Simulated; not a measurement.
# NaTaSe2: a trial structure relaxed, part 2 of 4

The task: take a trial cell of NaTaSe2 to zero force and stress.

DFT PBE, scalar-relativistic, plane waves, PAW.

## 4. A loose first relaxation

input.yaml: that of step 3 with these lines changed.

```diff
@@ -8,4 +8,4 @@
     - { symbol: Na, position: [0.0, 0.0, 0.5] }
-    - { symbol: Ta, position: [0.0, 0.0, 0.25], spin: 1.0 }
-    - { symbol: Ta, position: [0.0, 0.0, 0.75], spin: 1.0 }
+    - { symbol: Ta, position: [0.0, 0.0, 0.25] }
+    - { symbol: Ta, position: [0.0, 0.0, 0.75] }
     - { symbol: Se, position: [0.33333333, 0.66666667, 0.153] }
@@ -27,4 +27,6 @@
   eigenvalues: true
-  populations: true
-magnetization:
-  spin_polarized: true
+relax:
+  adjacent_minimum: "off"
+  f_tol: 0.04
+  max_steps: 70
+  cell: { stress_tol: 0.4 }
```

On the command line:

```console
$ dft run input.yaml --threads 1 --pin off --max-ram 2048MiB --backend cpu --events-out ev --progress --plain --runs-dir out
```

The log of the run:

```text
Warning: RAYON_NUM_THREADS=1 ignored (pool sized by the plan → 1); use --threads N
Engine: dft, aarch64-unknown-linux-gnu
[... 5 set-up lines as earlier in the session ...]
  parameter kappa = 0.804
  parameter beta = 0.06672455060314922
  exchange = pbe_x(kappa = kappa, mu = beta*pi^2/3)
  correlation = pbe_c(beta = beta)
Crystal: 8 atoms, lattice volume = 151.779 Å³
Basis set: ecut = 420 eV, 3017 PW (Γ), exchange–correlation on 48×48×216 points (8 copies of the dense FFT grid, shifted against one another)
Bands: 65, of which v1, the nominal top of the filled ones, is band 54 counted from 1 (53 counted from 0)
Symmetry: 24 space group operations
Space group: P63/mmc (ITA 194), of the structure as read, at distance tolerance 5.3e-5 Å
k-points: 7 of 36
Non-local potential: Na, projectors of the file, l = 0: 3, l = 1: 2, l = 2: 1
Non-local potential: Ta, projectors of the file, l = 0: 3, l = 1: 2, l = 2: 2, l = 3: 1
Non-local potential: Se, projectors of the file, l = 0: 2, l = 1: 2, l = 2: 3, l = 3: 1
PAW form: soft (Blöchl's): semilocal exchange-correlation on the pseudo side does not see the compensation charge
PAW one-centre angular grid: Na, 110 points (default); XC on 64 Gauss nodes
PAW one-centre angular grid: Ta, 590 points (default); XC on 64 Gauss nodes
PAW one-centre angular grid: Se, 590 points (default); XC on 64 Gauss nodes
Initial density: superposition of atomic densities (neutral atoms: chi_scale 0, normalization atom), corrected by the library's trained network
Initial wavefunctions: pseudopotential atomic-orbital guess
Functional: x = pbe(κ = 0.804, μ = 0.2195149727645171), c = pbe(β = 0.06672455060314922)
SCF iter   1: F=—  HF=-44719.032001 eV  |F-HF|=—  |Δ(HF+E_count)|=         —  Δρ=3.69e-3  dr2=1.75e-2  ethr=1.77e-3  ⟨swp⟩=5.4  Hψ=1568  notcnv=0  defer=1
preconditioner: auto → LDOS  [metal: Δε(μ)=0.124 eV  Ē_g=9.380 eV  σ=0.100 eV  W_gap=0.47  n_scr=54 (ndim 8)  ℏωp=18.1 eV  f_vac=0.073  D(μ)=3.08/eV (n_scr^D=8)  β→1.0]
SCF iter   2: F=—  HF=-44719.038330 eV  |F-HF|=—  |Δ(HF+E_count)|=   6.33e-3  Δρ=1.33e-3  dr2=4.00e-3  ethr=1.62e-5  ⟨swp⟩=2.1  Hψ=721  notcnv=0  defer=1
SCF iter   3: F=—  HF=-44719.037642 eV  |F-HF|=—  |Δ(HF+E_count)|=   6.88e-4  Δρ=4.85e-4  dr2=5.68e-4  ethr=3.71e-6  ⟨swp⟩=2.0  Hψ=784  notcnv=0  defer=1
SCF iter   4: F=—  HF=-44719.037514 eV  |F-HF|=—  |Δ(HF+E_count)|=   1.29e-4  Δρ=1.30e-4  dr2=9.70e-5  ethr=5.26e-7  ⟨swp⟩=2.9  Hψ=765  notcnv=0  defer=1
SCF iter   5: F=—  HF=-44719.037585 eV  |F-HF|=—  |Δ(HF+E_count)|=   7.11e-5  Δρ=5.13e-5  dr2=1.37e-5  ethr=8.99e-8  ⟨swp⟩=2.7  Hψ=761  notcnv=0  defer=1
SCF iter   6: F=—  HF=-44719.037582 eV  |F-HF|=—  |Δ(HF+E_count)|=   2.85e-6  Δρ=1.30e-5  dr2=8.30e-7  ethr=1.27e-8  ⟨swp⟩=2.0  Hψ=780  notcnv=0  defer=1
SCF iter   7: F=-44719.037582 eV  HF=-44719.037582 eV  |F-HF|=9.73e-9  |Δ(HF+E_count)|=   4.19e-8  Δρ=2.91e-6  dr2=6.85e-9  ethr=9.26e-11  ⟨swp⟩=7.4  Hψ=1937  notcnv=0
SCF 1 converged in 7 iterations: F = -44719.037582 eV  dr2 = 6.85e-9
relax step   1: F+E_penalty+E_count = -44719.03758181 eV  Δ(F+E_penalty+E_count) = +0.000e0 eV  max|allowed force component| = 3.429e0 eV/Å  Δτ_max = 0.0000 Å  P = +20.048 GPa  Ω = 151.779 Å³  (7 SCF iters, dr2 threshold 1.00e-7 eV, accepted)
Crystal: 8 atoms, lattice volume = 168.563 Å³
Basis set: ecut = 420 eV, 3277 PW (Γ), exchange–correlation on 48×48×216 points (8 copies of the dense FFT grid, shifted against one another)
Initial density: handed on by an earlier stage of this run
Initial wavefunctions: those handed on with the density
iter 1 solved again at ethr=6.21e-4 eV; its pass at ethr=3.10e-3 eV (dr2=6.70e-1 eV) is discarded
SCF iter   1: F=—  HF=-44721.073932 eV  |F-HF|=—  |Δ(HF+E_count)|=         —  Δρ=1.73e-2  dr2=6.65e-1  ethr=6.21e-4  ⟨swp⟩=1.0  Hψ=2549  notcnv=0
preconditioner: auto → LDOS  [insulator: Δε(μ)=0.197 eV  Ē_g=8.707 eV  σ=0.100 eV  W_gap=0.83  n_scr=54 (ndim 8)  ℏωp=17.2 eV  f_vac=0.063  D(μ)=1.15/eV (n_scr^D=4)  ε∞_Penn≈4.9  β→1.0]
SCF iter   2: F=—  HF=-44721.066942 eV  |F-HF|=—  |Δ(HF+E_count)|=   6.99e-3  Δρ=1.56e-2  dr2=7.36e-1  ethr=6.16e-4  ⟨swp⟩=3.7  Hψ=1006  notcnv=0
SCF iter   3: F=—  HF=-44720.872854 eV  |F-HF|=—  |Δ(HF+E_count)|=   1.94e-1  Δρ=2.39e-3  dr2=2.42e-2  ethr=6.16e-4  ⟨swp⟩=2.9  Hψ=723  notcnv=0  defer=23
SCF iter   4: F=—  HF=-44720.869490 eV  |F-HF|=—  |Δ(HF+E_count)|=   3.36e-3  Δρ=6.15e-4  dr2=1.24e-3  ethr=2.24e-5  ⟨swp⟩=2.0  Hψ=782  notcnv=0  defer=23
SCF iter   5: F=—  HF=-44720.869416 eV  |F-HF|=—  |Δ(HF+E_count)|=   7.42e-5  Δρ=1.76e-4  dr2=8.24e-5  ethr=1.15e-6  ⟨swp⟩=2.0  Hψ=782  notcnv=0  defer=23
SCF iter   6: F=—  HF=-44720.869509 eV  |F-HF|=—  |Δ(HF+E_count)|=   9.29e-5  Δρ=3.88e-5  dr2=3.32e-6  ethr=7.63e-8  ⟨swp⟩=2.0  Hψ=662  notcnv=0  defer=23
SCF iter   7: F=-44720.869510 eV  HF=-44720.869510 eV  |F-HF|=3.00e-7  |Δ(HF+E_count)|=   1.28e-6  Δρ=1.18e-5  dr2=5.56e-7  ethr=7.41e-10  ⟨swp⟩=10.7  Hψ=2288  notcnv=0
the search or the solves at the SCF's close seem to have found levels that the self-consistency loop had missed (the run counts 1). By its estimate they hold under 1e-12 electrons; where the run keeps them, the occupations were computed again with them
SCF 2 converged in 7 iterations: F = -44720.869510 eV  dr2 = 5.56e-7
relax step   2: F+E_penalty+E_count = -44720.86950962 eV  Δ(F+E_penalty+E_count) = -1.832e0 eV  max|allowed force component| = 2.631e-1 eV/Å  Δτ_max = 0.1504 Å  P = -1.201 GPa  Ω = 168.563 Å³  energy of the carried Pulay correction = -2.636e-3 eV  (7 SCF iters, dr2 threshold 8.00e-7 eV, accepted)
Crystal: 8 atoms, lattice volume = 169.783 Å³
Basis set: ecut = 420 eV, 3273 PW (Γ), exchange–correlation on 48×48×216 points (8 copies of the dense FFT grid, shifted against one another)
iter 1 solved again at ethr=4.72e-5 eV; its pass at ethr=3.10e-3 eV (dr2=5.09e-2 eV) is discarded
SCF iter   1: F=—  HF=-44721.081060 eV  |F-HF|=—  |Δ(HF+E_count)|=         —  Δρ=4.19e-3  dr2=5.02e-2  ethr=4.72e-5  ⟨swp⟩=1.9  Hψ=2620  notcnv=0
preconditioner: auto → Resta (q_TF=auto, 2.530 Å⁻¹)  ε∞=4.9  [insulator: Δε(μ)=0.383 eV  Ē_g=8.609 eV  σ=0.100 eV  W_gap=0.99  n_scr=54 (ndim 8)  ℏωp=17.1 eV  f_vac=0.071  D(μ)=0.04/eV (n_scr^D=0)  ε∞_Penn≈4.9]
SCF iter   2: F=—  HF=-44721.071301 eV  |F-HF|=—  |Δ(HF+E_count)|=   9.76e-3  Δρ=2.31e-3  dr2=1.24e-2  ethr=4.65e-5  ⟨swp⟩=1.9  Hψ=492  notcnv=0
SCF iter   3: F=—  HF=-44721.068698 eV  |F-HF|=—  |Δ(HF+E_count)|=   2.60e-3  Δρ=6.22e-4  dr2=1.62e-3  ethr=1.15e-5  ⟨swp⟩=2.0  Hψ=685  notcnv=0
SCF iter   4: F=—  HF=-44721.068467 eV  |F-HF|=—  |Δ(HF+E_count)|=   2.31e-4  Δρ=2.44e-4  dr2=1.49e-4  ethr=1.50e-6  ⟨swp⟩=2.3  Hψ=817  notcnv=0
SCF iter   5: F=—  HF=-44721.068523 eV  |F-HF|=—  |Δ(HF+E_count)|=   5.59e-5  Δρ=6.67e-5  dr2=1.31e-5  ethr=1.38e-7  ⟨swp⟩=2.0  Hψ=809  notcnv=0
SCF iter   6: F=—  HF=-44721.068522 eV  |F-HF|=—  |Δ(HF+E_count)|=   3.20e-7  Δρ=3.22e-5  dr2=2.11e-6  ethr=1.21e-8  ⟨swp⟩=2.0  Hψ=812  notcnv=0
SCF iter   7: F=-44721.068524 eV  HF=-44721.068524 eV  |F-HF|=1.06e-7  |Δ(HF+E_count)|=   2.15e-6  Δρ=8.41e-6  dr2=3.13e-7  ethr=7.41e-10  ⟨swp⟩=7.6  Hψ=2320  notcnv=0
SCF 3 converged in 7 iterations: F = -44721.068524 eV  dr2 = 3.13e-7
relax step   3: F+E_penalty+E_count = -44721.06852434 eV  Δ(F+E_penalty+E_count) = -1.990e-1 eV  max|allowed force component| = 3.747e-1 eV/Å  Δτ_max = 0.0117 Å  P = -0.697 GPa  Ω = 169.783 Å³  energy of the carried Pulay correction = -2.817e-3 eV  (7 SCF iters, dr2 threshold 8.00e-7 eV, accepted)
Crystal: 8 atoms, lattice volume = 159.057 Å³
Basis set: ecut = 420 eV, 3091 PW (Γ), exchange–correlation on 48×48×216 points (8 copies of the dense FFT grid, shifted against one another)
iter 1 solved again at ethr=1.51e-4 eV; its pass at ethr=3.10e-3 eV (dr2=1.63e-1 eV) is discarded
SCF iter   1: F=—  HF=-44721.110144 eV  |F-HF|=—  |Δ(HF+E_count)|=         —  Δρ=8.87e-3  dr2=1.64e-1  ethr=1.51e-4  ⟨swp⟩=1.4  Hψ=2366  notcnv=0
preconditioner: auto → Resta (q_TF=auto, 2.558 Å⁻¹)  ε∞=5.0  [insulator: Δε(μ)=0.563 eV  Ē_g=8.804 eV  σ=0.100 eV  W_gap=1.00  n_scr=52 (ndim 8)  ℏωp=17.7 eV  f_vac=0.041  D(μ)=0.00/eV (n_scr^D=0)  ε∞_Penn≈5.0]
SCF iter   2: F=—  HF=-44721.076000 eV  |F-HF|=—  |Δ(HF+E_count)|=   3.41e-2  Δρ=4.37e-3  dr2=1.75e-2  ethr=1.51e-4  ⟨swp⟩=2.7  Hψ=648  notcnv=0
SCF iter   3: F=—  HF=-44721.072491 eV  |F-HF|=—  |Δ(HF+E_count)|=   3.51e-3  Δρ=1.52e-3  dr2=2.15e-3  ethr=1.62e-5  ⟨swp⟩=2.0  Hψ=874  notcnv=0
SCF iter   4: F=—  HF=-44721.072837 eV  |F-HF|=—  |Δ(HF+E_count)|=   3.46e-4  Δρ=4.50e-4  dr2=2.98e-4  ethr=1.99e-6  ⟨swp⟩=2.3  Hψ=845  notcnv=0
SCF iter   5: F=—  HF=-44721.072970 eV  |F-HF|=—  |Δ(HF+E_count)|=   1.33e-4  Δρ=1.20e-4  dr2=2.87e-5  ethr=2.76e-7  ⟨swp⟩=2.6  Hψ=760  notcnv=0
SCF iter   6: F=—  HF=-44721.072980 eV  |F-HF|=—  |Δ(HF+E_count)|=   1.01e-5  Δρ=4.52e-5  dr2=6.32e-6  ethr=2.65e-8  ⟨swp⟩=2.0  Hψ=815  notcnv=0
SCF iter   7: F=-44721.072983 eV  HF=-44721.072984 eV  |F-HF|=4.05e-7  |Δ(HF+E_count)|=   3.47e-6  Δρ=2.04e-5  dr2=4.13e-7  ethr=7.41e-10  ⟨swp⟩=6.3  Hψ=2727  notcnv=0
SCF 4 converged in 7 iterations: F = -44721.072983 eV  dr2 = 4.13e-7
relax step   4: F+E_penalty+E_count = -44721.07298311 eV  Δ(F+E_penalty+E_count) = -4.459e-3 eV  max|allowed force component| = 8.696e-2 eV/Å  Δτ_max = 0.1013 Å  P = +2.092 GPa  Ω = 159.057 Å³  energy of the carried Pulay correction = -1.178e-3 eV  (7 SCF iters, dr2 threshold 8.00e-7 eV, accepted)
Crystal: 8 atoms, lattice volume = 164.929 Å³
Basis set: ecut = 420 eV, 3189 PW (Γ), exchange–correlation on 48×48×216 points (8 copies of the dense FFT grid, shifted against one another)
iter 1 solved again at ethr=4.04e-5 eV; its pass at ethr=3.10e-3 eV (dr2=4.36e-2 eV) is discarded
SCF iter   1: F=—  HF=-44721.130921 eV  |F-HF|=—  |Δ(HF+E_count)|=         —  Δρ=4.43e-3  dr2=4.30e-2  ethr=4.04e-5  ⟨swp⟩=2.0  Hψ=2387  notcnv=0
preconditioner: auto → Resta (q_TF=auto, 2.542 Å⁻¹)  ε∞=5.0  [insulator: Δε(μ)=0.454 eV  Ē_g=8.699 eV  σ=0.100 eV  W_gap=1.00  n_scr=54 (ndim 8)  ℏωp=17.3 eV  f_vac=0.065  D(μ)=0.01/eV (n_scr^D=0)  ε∞_Penn≈5.0]
SCF iter   2: F=—  HF=-44721.122419 eV  |F-HF|=—  |Δ(HF+E_count)|=   8.50e-3  Δρ=2.14e-3  dr2=4.42e-3  ethr=3.98e-5  ⟨swp⟩=2.0  Hψ=598  notcnv=0
SCF iter   3: F=—  HF=-44721.121616 eV  |F-HF|=—  |Δ(HF+E_count)|=   8.03e-4  Δρ=8.61e-4  dr2=7.54e-4  ethr=4.09e-6  ⟨swp⟩=2.0  Hψ=807  notcnv=0
SCF iter   4: F=—  HF=-44721.121758 eV  |F-HF|=—  |Δ(HF+E_count)|=   1.43e-4  Δρ=2.16e-4  dr2=8.96e-5  ethr=6.98e-7  ⟨swp⟩=2.0  Hψ=789  notcnv=0
SCF iter   5: F=—  HF=-44721.121788 eV  |F-HF|=—  |Δ(HF+E_count)|=   2.93e-5  Δρ=7.08e-5  dr2=1.12e-5  ethr=8.29e-8  ⟨swp⟩=2.0  Hψ=805  notcnv=0
SCF iter   6: F=—  HF=-44721.121792 eV  |F-HF|=—  |Δ(HF+E_count)|=   4.28e-6  Δρ=2.78e-5  dr2=2.44e-6  ethr=1.04e-8  ⟨swp⟩=2.0  Hψ=821  notcnv=0
SCF iter   7: F=-44721.121794 eV  HF=-44721.121794 eV  |F-HF|=2.52e-8  |Δ(HF+E_count)|=   1.83e-6  Δρ=9.70e-6  dr2=8.22e-8  ethr=7.41e-10  ⟨swp⟩=7.6  Hψ=2224  notcnv=0
SCF 5 converged in 7 iterations: F = -44721.121794 eV  dr2 = 8.22e-8
relax step   5: F+E_penalty+E_count = -44721.12179381 eV  Δ(F+E_penalty+E_count) = -4.881e-2 eV  max|allowed force component| = 1.991e-2 eV/Å  Δτ_max = 0.0471 Å  P = -0.035 GPa  Ω = 164.929 Å³  energy of the carried Pulay correction = -2.089e-3 eV  (7 SCF iters, dr2 threshold 8.00e-7 eV, accepted)
Initial wavefunctions: pseudopotential atomic-orbital guess (no wavefunctions were taken with the density)
iter 1 solved again at ethr=5.71e-8 eV; its pass at ethr=3.10e-3 eV (dr2=6.16e-5 eV) is discarded
SCF iter   1: F=—  HF=-44721.105494 eV  |F-HF|=—  |Δ(HF+E_count)|=         —  Δρ=1.10e-3  dr2=7.04e-5  ethr=5.71e-8  ⟨swp⟩=3.0  Hψ=2853  notcnv=0
preconditioner: auto → Resta (q_TF=auto, 2.542 Å⁻¹)  ε∞=5.0  [insulator: Δε(μ)=0.468 eV  Ē_g=8.683 eV  σ=0.100 eV  W_gap=1.00  n_scr=54 (ndim 8)  ℏωp=17.3 eV  f_vac=0.062  D(μ)=0.01/eV (n_scr^D=0)  ε∞_Penn≈5.0]
SCF iter   2: F=—  HF=-44721.120193 eV  |F-HF|=—  |Δ(HF+E_count)|=   1.47e-2  Δρ=5.59e-4  dr2=1.78e-5  ethr=5.71e-8  ⟨swp⟩=2.0  Hψ=606  notcnv=0
SCF iter   3: F=—  HF=-44721.124457 eV  |F-HF|=—  |Δ(HF+E_count)|=   4.26e-3  Δρ=2.03e-4  dr2=2.68e-6  ethr=1.65e-8  ⟨swp⟩=2.0  Hψ=612  notcnv=0
SCF iter   4: F=—  HF=-44721.125090 eV  |F-HF|=—  |Δ(HF+E_count)|=   6.33e-4  Δρ=1.27e-5  dr2=2.89e-7  ethr=2.48e-9  ⟨swp⟩=2.0  Hψ=624  notcnv=0
SCF iter   5: F=—  HF=-44721.125092 eV  |F-HF|=—  |Δ(HF+E_count)|=   1.41e-6  Δρ=2.75e-6  dr2=2.01e-8  ethr=2.67e-10  ⟨swp⟩=2.0  Hψ=805  notcnv=0
SCF iter   6: F=—  HF=-44721.125092 eV  |F-HF|=—  |Δ(HF+E_count)|=   1.25e-8  Δρ=1.47e-6  dr2=7.53e-9  ethr=4.74e-12  ⟨swp⟩=4.0  Hψ=1581  notcnv=0
SCF iter   7: F=-44721.125092 eV  HF=-44721.125092 eV  |F-HF|=8.00e-11  |Δ(HF+E_count)|=   7.16e-9  Δρ=3.52e-7  dr2=7.17e-10  ethr=4.74e-12  ⟨swp⟩=4.0  Hψ=1307  notcnv=0
SCF 6 converged in 7 iterations: F = -44721.125092 eV  dr2 = 7.17e-10
relax step   6: F+E_penalty+E_count = -44721.12509177 eV  Δ(F+E_penalty+E_count) = -3.298e-3 eV  max|allowed force component| = 1.942e-2 eV/Å  Δτ_max = 0.0000 Å  P = -0.019 GPa  Ω = 164.929 Å³  stress off target by 2.12e-1 GPa  SCF on the basis re-selected at this cell (its energy is not comparable with the rows above)  (7 SCF iters)
basis re-selected at this cell: Δ(F+E_penalty+E_count) = -3.298e-3 eV, ΔP = +0.016 GPa vs the last step (what re-selecting the basis moved, of the pressure what is left beyond the Pulay correction that the steps carried, after the strain that the cell walked since its last selection, with what the two solves' SCF thresholds leave and, on support functions, any second-order correction that the steps lacked; it is no measure of the basis error at this ecutwfc). This SCF's stress stands 2.12e-1 GPa from its target on what of the cell is left free (relax.cell.stress_tol is 4.00e-1 GPa) and its largest allowed force component is 1.94e-2 eV/Å (relax.f_tol is 4.00e-2 eV/Å): within both
SCF converged after 7 iterations
Free energy (F): -44721.125092 eV
Harris-Foulkes:  -44721.125092 eV  (|F-HF|=8.00e-11)
Internal energy: -44721.125057 eV  (E = F + TS)
E sigma→0 (E₀):  -44721.125075 eV
Entropy (-TS):   -0.000034 eV (-0.004 meV/atom)
Fermi energy:    11.517586 eV
--- Per-component energies (eV) ---
  E_band       = -2132.422476
  E_kinetic    = 1453.775959
  E_local      = -13753.932180  (includes V_loc(G=0)·N_el)
  E_nonlocal   = -2125.381602
  E_hartree    = 6314.257896
  E_xc         = -935.832243
  E_vxc        = -906.786933  (∫ρ·V_xc dr)
  E_paw        = -24964.160724  (= ΣΔE_a)
  E_vpaw       = 571.387311  (= ΣTr[D̂ρ^β])
  E_aug_tail   = -0.002128  (compensation charges beyond the density's cutoff)
  E_ewald      = -10709.850036
  E_smearing   = -0.000034  (= −TS)
  E_closure    = -0.000000  (closes the sum)
  Σ components = -44721.125092   (vs F -44721.125092, Δ=0.00e0)
--- Forces (eV/Å), atoms counted from 1 ---
  atom   1  Na     0.00000000     0.00000000     0.00000000
  atom   2  Na    -0.00000000    -0.00000000     0.00000000
  atom   3  Ta    -0.00000000     0.00000000     0.00000000
  atom   4  Ta     0.00000000    -0.00000000     0.00000000
  atom   5  Se     0.00000000     0.00000000    -0.01942103
  atom   6  Se     0.00000000    -0.00000000    -0.01942103
  atom   7  Se     0.00000000     0.00000000     0.01942103
  atom   8  Se     0.00000000    -0.00000000     0.01942103
  max |Σ_I F_I| component: 9.25e-18 eV/Å
--- Stress (GPa, compression-positive) ---
        0.077482       0.000000       0.000000
       -0.000000       0.077482      -0.000000
        0.000000      -0.000000      -0.212066
  P = ⅓ Tr σ = -0.0190 GPa (-0.190 kbar)
--- Band table (eV; the first three rows and the last of 7) ---
  k-point 0: bands = ["-57.3352", "-57.3352", "-41.8285", "-41.8285", "-36.9302", "-36.9302", "-36.9302", "-36.9302", "-36.9294", "-36.9294", "-36.9294", "-36.9294", "-36.9233", "-36.9233", "-36.9233", "-36.9233", "-36.9230", "-36.9230", "-36.9230", "-36.9230", "-36.9226", "-36.9226", "-36.9203", "-36.9203", "-23.8603", "-23.8603", "-23.7649", "-23.7649", "-23.7649", "-23.7649", "-13.7452", "-13.7452", "-13.7452", "-13.7452", "-13.7307", "-13.7304", "-3.7640", "-3.6919", "-2.7561", "-2.6414", "4.3011", "4.8537", "7.0758", "8.3694", "8.3694", "8.3828", "8.3828", "8.5463", "9.2321", "9.2321", "9.2526", "9.2526", "10.2995", "11.3034", "13.1297", "13.3193", "13.3193", "13.3542", "13.3542", "13.3820", "13.3820", "13.4159", "13.4159", "14.3984", "14.7766"]
  k-point 1: bands = ["-57.3338", "-57.3338", "-41.8278", "-41.8278", "-36.9301", "-36.9301", "-36.9301", "-36.9301", "-36.9296", "-36.9296", "-36.9292", "-36.9292", "-36.9233", "-36.9233", "-36.9230", "-36.9230", "-36.9230", "-36.9230", "-36.9227", "-36.9227", "-36.9224", "-36.9224", "-36.9201", "-36.9201", "-23.8521", "-23.8521", "-23.8044", "-23.8044", "-23.7740", "-23.7740", "-13.7581", "-13.7581", "-13.7481", "-13.7481", "-13.7277", "-13.7275", "-3.4713", "-3.4073", "-2.6070", "-2.5115", "4.7012", "5.2229", "6.9786", "7.2500", "7.2709", "7.8692", "8.5548", "8.5719", "8.5952", "8.7388", "8.7582", "8.9510", "10.4559", "10.8747", "11.9987", "12.7760", "13.1282", "13.1648", "13.2258", "13.2260", "13.8794", "13.9596", "14.6154", "15.4971", "15.8697"]
  k-point 2: bands = ["-57.3311", "-57.3311", "-41.8264", "-41.8264", "-36.9301", "-36.9301", "-36.9299", "-36.9299", "-36.9299", "-36.9299", "-36.9290", "-36.9290", "-36.9235", "-36.9235", "-36.9232", "-36.9231", "-36.9225", "-36.9225", "-36.9222", "-36.9222", "-36.9219", "-36.9219", "-36.9196", "-36.9196", "-23.8822", "-23.8822", "-23.8356", "-23.8356", "-23.7921", "-23.7921", "-13.7837", "-13.7837", "-13.7539", "-13.7539", "-13.7218", "-13.7217", "-2.7963", "-2.7575", "-2.2702", "-2.2208", "5.2959", "5.4594", "5.8814", "6.1202", "6.2937", "6.5607", "7.9139", "8.0203", "8.0373", "8.5021", "8.8478", "8.8755", "10.0409", "10.1567", "12.3001", "12.9609", "13.2511", "13.2888", "13.3696", "13.8632", "14.5202", "14.5576", "14.6965", "15.5753", "15.9563"]
  k-point 6: bands = ["-57.3291", "-57.3291", "-41.8254", "-41.8254", "-36.9302", "-36.9302", "-36.9300", "-36.9300", "-36.9293", "-36.9293", "-36.9292", "-36.9292", "-36.9228", "-36.9228", "-36.9227", "-36.9227", "-36.9225", "-36.9225", "-36.9225", "-36.9225", "-36.9217", "-36.9217", "-36.9194", "-36.9194", "-23.8848", "-23.8848", "-23.8614", "-23.8614", "-23.8233", "-23.8233", "-13.7805", "-13.7805", "-13.7805", "-13.7805", "-13.7174", "-13.7173", "-2.1950", "-2.1950", "-1.9645", "-1.9645", "5.5456", "5.6482", "5.7788", "5.7788", "6.3834", "6.3834", "6.5690", "6.5690", "7.0920", "7.2825", "8.0341", "8.0341", "11.1763", "11.1763", "12.5032", "12.5263", "13.2323", "13.2323", "13.9624", "13.9624", "14.8064", "15.1469", "15.1469", "15.4455", "15.4455"]
--- Relaxed structure (5 steps of the walk, 5 accepted, 1 SCFs on fresh bases) ---
  F+E_penalty+E_count = -44721.12509177 eV   max|allowed force component| = 1.942e-2 eV/Å   (the final SCF, on the basis selected at the relaxed cell)
  cell:  # Å, volume = 164.9290 Å³
    - [3.5446371704251116, 0.0, 0.0]
    - [-1.7723185852125558, 3.0697458367867374, 0.0]
    - [0.0, 0.0, 15.157331240993239]
  atoms:
    - { symbol: Na, position: [-4.454487205818315e-35, 3.702461670207183e-35, -1.352519729708548e-20] }
    - { symbol: Na, position: [-5.877068628065048e-35, -3.041229603736122e-35, 0.49999999999999994] }
    - { symbol: Ta, position: [-2.0534744195002655e-33, -9.732372633986364e-35, 0.24999999999999997] }
    - { symbol: Ta, position: [2.8181579348435125e-33, 5.977143769070727e-34, 0.7499999999999998] }
    - { symbol: Se, position: [0.3333333333333333, 0.6666666666666666, 0.14097714180636553] }
    - { symbol: Se, position: [0.6666666666666666, 0.3333333333333333, 0.6409771418063654] }
    - { symbol: Se, position: [0.3333333333333333, 0.6666666666666666, 0.3590228581936343] }
    - { symbol: Se, position: [0.6666666666666666, 0.3333333333333333, 0.8590228581936343] }
```

It took 35 s on 1 thread of Arm Neoverse V1, shared host; peak memory 0.44 GiB.

The steps of the relaxation:

```
step  energy from step 1 (eV/cell)  largest force component (eV/Å)  pressure (GPa)  volume (Å³)
   1                        0.0000                          3.4290           20.05       151.78
   2                       -1.8319                          0.2631           -1.20       168.56
   3                       -2.0309                          0.3747           -0.70       169.78
   4                       -2.0354                          0.0870            2.09       159.06
   5                       -2.0842                          0.0199           -0.04       164.93
   6                       -2.0875                          0.0194           -0.02       164.93
```

Step 1 is the start. Step 6 repeats the geometry before it on a plane-wave basis chosen anew for that cell, so its energy need not be comparable with the rows above.

|  | before | after | change |
| --- | --- | --- | --- |
| a (Å) | 3.306 | 3.545 | +7.2 % |
| b (Å) | 3.306 | 3.545 | +7.2 % |
| c (Å) | 16.032 | 15.157 | -5.5 % |
| volume (Å³/atom) | 18.97 | 20.62 | +8.7 % |
| shortest distance (Å) | 2.462 | 2.630 | +6.8 % |
| space group (0.01 Å) | P6_3/mmc | P6_3/mmc | same |

The run keeps the 24 symmetry operations of the start, so it could not have lowered the symmetry.

[end of part 2 of 4]
